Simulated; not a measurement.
Run this with the program through its Python package and show what comes out.

`c2h7nsi2_torsion.py`:
```python
'''Rigid torsion scan of C2H7NSi2.'''

import dft as az
from ase import Atoms

atoms = Atoms(['N', 'C', 'C', 'Si', 'Si', 'H', 'H', 'H', 'H', 'H', 'H', 'H'], positions=[
    (-1.7548, 1.1917, 1.0585),
    (-0.9743, 0.2422, 0.7346),
    (-0.9397, -1.0304, 0.4838),
    (0.7677, -0.2277, 0.4678),
    (1.5829, -0.1669, -1.6137),
    (-2.7148, 0.9332, 1.3677),
    (-1.383, 1.9568, 1.6535),
    (-1.473, -1.8905, 0.4216),
    (1.5085, -0.644, 1.6881),
    (2.9108, 0.5164, -1.5513),
    (1.7946, -1.5257, -2.1242),
    (0.7522, 0.5896, -2.5524),
])

# relax first, so that the scan starts from a minimum
first = (
    az.Crystal.molecule_from_ase(atoms).calculation()
    .basis(gaussian='def2-SVP')  # atom-centred Gaussian functions
    .functional('pbe')
    .relax(force_tolerance=0.02, max_steps=80)
)
atoms.positions = first.run(threads=1).report['positions_ang']

start = atoms.get_dihedral(1, 3, 4, 9)
energies = {}
for turn in range(0, 121, 20):
    turned = atoms.copy()
    turned.set_dihedral(1, 3, 4, 9, start + turn, indices=[4, 9, 10, 11])
    calculation = az.Crystal.molecule_from_ase(turned).calculation()
    calculation = calculation.basis(gaussian='def2-SVP').functional('pbe')
    energies[round((start + turn) % 360)] = calculation.run(threads=1).report['free_energy_ev']
floor = min(energies.values())
print('dihedral C1-Si3-Si4-H9 (deg)   E - E(min) (kJ/mol)')
for angle, e in sorted(energies.items()):
    print(f'{angle:8d} {96.485332 * (e - floor):14.3f}  ' + '#' * int(30 * (e - floor) / max(max(energies.values()) - floor, 1e-9)))
```

Output of `python c2h7nsi2_torsion.py`:
```text
dihedral C1-Si3-Si4-H9 (deg)   E - E(min) (kJ/mol)
      96          0.000
     116          0.591  #######
     136          1.783  #####################
     156          2.486  ##############################
     176          2.064  ########################
     196          1.005  ############
     216          0.431  #####
```

The scan is rigid and the energies are electronic, in a modest basis. With rigid groups the curve can differ much from the relaxed path, the start wasn't checked as a minimum of this torsion, and equivalent turns needn't return to the same energy. Hardware and time: 40 s on 1 thread of AMD EPYC 9R45 96-Core Processor (Zen 5), with other jobs on the host, peak memory 0.23 GiB.
